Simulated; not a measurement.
# Ca2La2NiSeO5: two electronic states of one cell

Aim: solve Ca2La2NiSeO5 (an interface of two films) from each of its saved states, at one geometry and mesh, and see which is lowest and how they differ.

All numbers below are computed with an electronic-structure code (DFT, r2SCAN, with U_eff = 2.57 eV on Ni d, plane waves, PAW).

### Step 1. The structure

Cell: a = 3.626 Å, b = 8.920 Å, c = 7.103 Å, α = 90.43°, β = 89.41°, γ = 93.55°. First neighbours, in Å of the first eight atoms: Ni1: 2 O at 1.48 to 1.62; O2: 2 Ca at 2.00 to 2.08, 1 Se at 2.12; O3: 1 Ni at 1.62; Ca4: 2 O at 2.08 to 2.38; Ca5: 1 O at 2.00, 1 Se at 2.62; O6: 1 Ni at 1.48; La7: 2 O at 2.24 to 2.25; La8: 3 O at 2.17 to 2.43.

Its coordinates follow in the input file.

The states: A, Ni1 up (collinear spin); B, no atom with a moment over 0.3 μB (no spin polarisation). Each run reads its own saved solution as saved_state.

### Step 2. Run from state A

Input file input.yaml:

```yaml
crystal:
  lattice:
    - [3.625727, -0.020455, 0.018626]
    - [-0.502209, 8.905348, -0.033373]
    - [0.036476, -0.024844, 7.102454]
  atoms:
    - { symbol: Ni, position: [0.68005, 0.800605, 0.081236] }
    - { symbol: O, position: [0.208785, 0.825815, 0.316098] }
    - { symbol: O, position: [0.824053, 0.975148, 0.063357] }
    - { symbol: Ca, position: [0.339065, 0.051911, 0.262422] }
    - { symbol: Ca, position: [0.224714, 0.617954, 0.41943] }
    - { symbol: O, position: [0.735755, 0.652154, 0.165768] }
    - { symbol: La, position: [0.494061, 0.144031, 0.740038] }
    - { symbol: La, position: [0.997021, 0.566904, 0.871018] }
    - { symbol: O, position: [0.488628, 0.477297, 0.741629] }
    - { symbol: O, position: [0.00367, 0.238672, 0.884129] }
    - { symbol: Se, position: [0.997579, 0.856201, 0.592781] }
kpoints:
  mp_grid: { grid: [5, 2, 3], shift: [0.5, 0.5, 0.5] }
magnetization:
  spin_polarized: true
scf:
  occupations: { method: fermi_dirac }
  lower_state_search: "off"
  max_iter: 200
hamiltonian:
  pseudopotentials: { kind: paw }
  xc: r2scan
  hubbard:
    projectors: all-electron-ortho-atomic
    sites: [{ species: Ni, l: d, u_eff: 2.57 }]
basis:
  ecutwfc: 500
  fft_grid_basis: typed
output:
  forces: true
  stress: true
  eigenvalues: true
  populations: true
  elf: true
  write_potential: true
  volumetric_format: npy
  dos:
    e_range: [-12, 8]
    de: 0.05
    projected: { site_lists: { Ca: [Ca], La: [La], Ni: [Ni], O: [O], Se: [Se] } }
checkpoint:
  read: saved_state
```

Started as:

```console
$ dft run input.yaml --threads 2 --pin off --max-ram 5120MiB --backend cpu --events-out ev --progress --plain --runs-dir out
```

What it wrote, cut to the lines that bear on the results:

```text
Warning: RAYON_NUM_THREADS=2 ignored (pool sized by the plan → 2); use --threads N
Ni: projections on atomic orbitals take those of the free atom [Ne] 3s2 3p6 3d8 4s2, of charge +0.00 (hamiltonian.pseudopotentials.projection_atoms); the dataset's partial waves leave at most 1.6e-6 of an orbital's norm unspanned inside its sphere
O: projections on atomic orbitals take those of the free atom [He] 2s2 2p4, of charge +0.00 (hamiltonian.pseudopotentials.projection_atoms); the dataset's partial waves leave at most 1.9e-8 of an orbital's norm unspanned inside its sphere
Ca: projections on atomic orbitals take those of the free atom [Ne] 3s2 3p6 4s2, of charge +0.00 (hamiltonian.pseudopotentials.projection_atoms); the dataset's partial waves leave at most 2.9e-7 of an orbital's norm unspanned inside its sphere
La: projections on atomic orbitals take those of the free atom [Kr 4d10] 4f0 5s2 5p6 5d1 6s2, of charge +0.00 (hamiltonian.pseudopotentials.projection_atoms); the dataset's partial waves leave at most 1.9e-5 of an orbital's norm unspanned inside its sphere
Se: projections on atomic orbitals take those of the free atom [Ar] 3d10 4s2 4p4, of charge +0.00 (hamiltonian.pseudopotentials.projection_atoms); the dataset's partial waves leave at most 2.3e-6 of an orbital's norm unspanned inside its sphere
band count auto-derived: 65 (N_el = 106.0; filled up to band 53; 64 by the electrons, moments and atoms)
[...]
Pseudopotentials: kind: paw
[...]
SCF converged after 15 iterations
Magnetization: 1.7687 μB (53.8843 up, 52.1157 down)
Absolute magnetization: 2.3768 μB (∫|ρ↑−ρ↓|, with the PAW one-centre terms)
Spin contamination: 0.2301 ħ² per cell (⟨S²⟩ above its minimum at these occupations)
[...]
Free energy (F): -30344.223338 eV
[...]
E sigma→0 (E₀):  -30344.193657 eV
Entropy (-TS):   -0.059361 eV (-5.396 meV/atom)
Fermi energy:    8.116956 eV
[...]
--- Forces (eV/Å), atoms counted from 1 ---
  atom   1  Ni    -3.78044939     7.94211023    -3.99816406
  atom   2  O      1.05556015     1.09568941     0.64350590
  atom   3  O      0.24353955     5.57904451    -0.38268362
  atom   4  Ca    -0.31442840    -0.17074369    -1.86941966
  atom   5  Ca     1.09812881    -1.73190214    -1.47547450
  atom   6  O      1.77742997   -14.04654104     5.28840045
  atom   7  La     0.30965616     0.90054324     2.45482589
  atom   8  La     0.05700196    -0.93402244     1.24652901
[...]
--- Stress (GPa, compression-positive) ---
        4.365046      -0.973611      -0.672994
       -0.973630      17.107558      -3.814886
       -0.672952      -3.814942       2.818598
  P = ⅓ Tr σ = 8.0971 GPa (80.971 kbar)
--- Band table (eV; the first three rows and the last of 30) ---
[...]
Occupation matrices written to <dir>
--- Löwdin populations: 11 sites ---
  site symbol       q [e]    m [muB]
     0     Ni     17.1779     0.9639
     1      O      6.9898    -0.0666
     2      O      7.0127     0.1909
     3     Ca      8.4523     0.1476
     4     Ca      8.3175     0.0346
     5      O      6.8419     0.1639
     6     La     10.3215     0.3123
     7     La     10.3180     0.0089
     8      O      6.6144     0.0138
     9      O      6.5877     0.0141
    10     Se     16.3696    -0.1645
  spilling = 0.009402 (of n_electrons = 106.000000)
```

It took 2 min on 2 threads of an x86-64 CPU, shared host; peak memory 1.4 GiB.

### Step 3. State A: levels and charges

Counts of states in windows (eV from the Fermi level; tetrahedra), total and projected:

```csv
from,to,total,up,down,La d,La f,Ni d,O p,Se p
-8.0,-7.0,2.00,2.00,0.00,0.03,0.00,0.93,0.91,0.00
-7.0,-6.0,3.04,1.00,2.04,0.08,0.01,1.02,1.66,0.08
-6.0,-5.0,4.48,2.04,2.44,0.16,0.01,0.58,2.77,0.67
-5.0,-4.0,10.30,5.28,5.02,1.05,0.13,0.73,6.67,1.01
-4.0,-3.0,9.30,4.79,4.50,0.70,0.17,0.90,5.98,0.92
-3.0,-2.0,7.72,3.71,4.00,0.31,0.12,2.13,3.77,0.83
-2.0,-1.0,5.02,3.18,1.84,0.27,0.06,1.50,1.91,0.73
-1.0,0.0,2.09,0.94,1.16,0.26,0.04,0.50,0.59,0.17
0.0,1.0,2.77,1.07,1.70,0.47,0.10,0.30,0.65,0.45
1.0,2.0,5.24,2.04,3.20,1.63,1.09,0.45,0.40,0.13
```

The bands computed are complete only to about 2.7 eV above the Fermi level.

Gathered by element (positive charge: electrons given up):

| element | atoms | Löwdin charge (e) | sphere moment, size (μB) |
| --- | --- | --- | --- |
| Ni | 1 | +0.82 | 0.84 |
| O | 5 | -1.01 to -0.59 | 0.01 to 0.11 |
| Ca | 2 | +1.55 to +1.68 | 0.00 to 0.02 |
| La | 2 | +0.68 | 0.00 to 0.03 |
| Se | 1 | -0.37 | 0.07 |

The Löwdin projection spills 0.9 % of the electrons and depends on the orbitals chosen; where it disagrees with Bader's partition, neither is an observable.

Occupation eigenvalues of the Hubbard shells:

```csv
atom,shell,spin,eigenvalues
Ni1,d,up,0.78 0.97 0.98 0.98 0.99
Ni1,d,down,0.29 0.57 0.92 0.96 0.98
```

The main site moments: Ni1 up.

### Step 4. Run from state B

input.yaml: that of step 2 with these lines changed.

```diff
@@ -20,3 +20,3 @@
 magnetization:
-  spin_polarized: true
+  spin_polarized: false
 scf:
```

Started as:

```console
$ dft run input.yaml --threads 2 --pin off --max-ram 5120MiB --backend cpu --events-out ev --progress --plain --runs-dir out
```

What it wrote, cut to the lines that bear on the results:

```text
Warning: RAYON_NUM_THREADS=2 ignored (pool sized by the plan → 2); use --threads N
Ni: projections on atomic orbitals take those of the free atom [Ne] 3s2 3p6 3d8 4s2, of charge +0.00 (hamiltonian.pseudopotentials.projection_atoms); the dataset's partial waves leave at most 1.6e-6 of an orbital's norm unspanned inside its sphere
O: projections on atomic orbitals take those of the free atom [He] 2s2 2p4, of charge +0.00 (hamiltonian.pseudopotentials.projection_atoms); the dataset's partial waves leave at most 1.9e-8 of an orbital's norm unspanned inside its sphere
Ca: projections on atomic orbitals take those of the free atom [Ne] 3s2 3p6 4s2, of charge +0.00 (hamiltonian.pseudopotentials.projection_atoms); the dataset's partial waves leave at most 2.9e-7 of an orbital's norm unspanned inside its sphere
[...]
  atom   3  O      0.40175704     4.69021126    -0.11286265
  atom   4  Ca    -0.30234759    -0.08179585    -1.80932576
  atom   5  Ca     1.11553470    -1.95378416    -1.32556678
  atom   6  O      1.82482996   -12.39531155     5.12515915
  atom   7  La     0.28304294     1.02157170     2.45672851
  atom   8  La     0.08198953    -1.02987707     1.13759145
[...]
--- Stress (GPa, compression-positive) ---
        4.703124      -1.074707      -0.765226
       -1.074724      14.651940      -2.971605
       -0.765218      -2.971581       3.284997
  P = ⅓ Tr σ = 7.5467 GPa (75.467 kbar)
--- Band table (eV; the first three rows and the last of 15) ---
[...]
Occupation matrices written to <dir>
--- Löwdin populations: 11 sites ---
  site symbol       q [e]
     0     Ni     17.2723
     1      O      6.9920
     2      O      6.9495
     3     Ca      8.4776
     4     Ca      8.3353
     5      O      6.7793
     6     La     10.3336
     7     La     10.3314
     8      O      6.6125
     9      O      6.5841
    10     Se     16.3607
  spilling = 0.009167 (of n_electrons = 106.000000)
```

Run time: 61 s. Hardware: 2 threads of an x86-64 CPU, shared host; peak memory 1.2 GiB.

### Step 5. State B: levels and charges

States per cell by energy window, from dos.tsv and pdos.tsv (tetrahedra; eV from the Fermi level):

```
from    to  total  La d  La f  Ni d   O p  Se p
-8.0  -7.0   2.00  0.03  0.00  0.61  1.18  0.01
-7.0  -6.0   3.99  0.13  0.01  1.25  2.34  0.10
-6.0  -5.0   4.00  0.11  0.01  0.50  2.46  0.64
-5.0  -4.0  10.09  0.97  0.12  0.52  6.69  1.10
-4.0  -3.0   8.78  0.75  0.18  0.32  6.05  0.87
-3.0  -2.0   8.33  0.32  0.13  3.08  3.44  0.89
-2.0  -1.0   2.71  0.19  0.04  0.71  0.72  0.66
-1.0   0.0   3.68  0.35  0.04  1.22  1.09  0.13
 0.0   1.0   4.34  0.56  0.14  0.98  1.27  0.54
 1.0   2.0   4.07  1.43  1.02  0.04  0.22  0.08
```

The bands computed are complete only to about 2.7 eV above the Fermi level.

Gathered by element (positive charge: electrons given up):

```csv
element,atoms,Löwdin charge (e)
Ni,1,+0.73
O,5,-0.99 to -0.58
Ca,2,+1.52 to +1.66
La,2,+0.67
Se,1,-0.36
```

Löwdin charges rest on a small set of atomic orbitals that misses 0.9 % of the electrons, so they need not add up to the cell's charge and can differ from Bader's even in sign.

Occupation eigenvalues of the Hubbard shells:

| atom | shell | spin | eigenvalues |
| --- | --- | --- | --- |
| Ni1 | d | each | 0.63 0.71 0.96 0.97 0.98 |

### Step 6. Comparison

| state | free energy (meV/atom) | largest site moment (μB) | size of the net moment (μB/cell) | gap (eV) | pressure (GPa) | largest force (eV/Å) | SCF cycles |
| --- | --- | --- | --- | --- | --- | --- | --- |
| A | 0.0 | 0.84 | 1.77 | metal | 8.1 | 15.11 | 15 |
| B | 55.8 | – | – | metal | 7.5 | 13.54 | 14 |

What this shows: State A lies lowest, 55.8 meV per atom under state B. At the same volume their pressures differ by 0.6 GPa, the state with the larger moments having the higher pressure, so it wants the larger volume, as magnetism tends to expand a lattice. Not all runs allow spin: where it is off, the gap in energy is mostly the cost of forbidding moments, not two ends of one search.

Limits of this run: the k mesh is coarse if the cell is a metal; atoms or cell far from equilibrium.
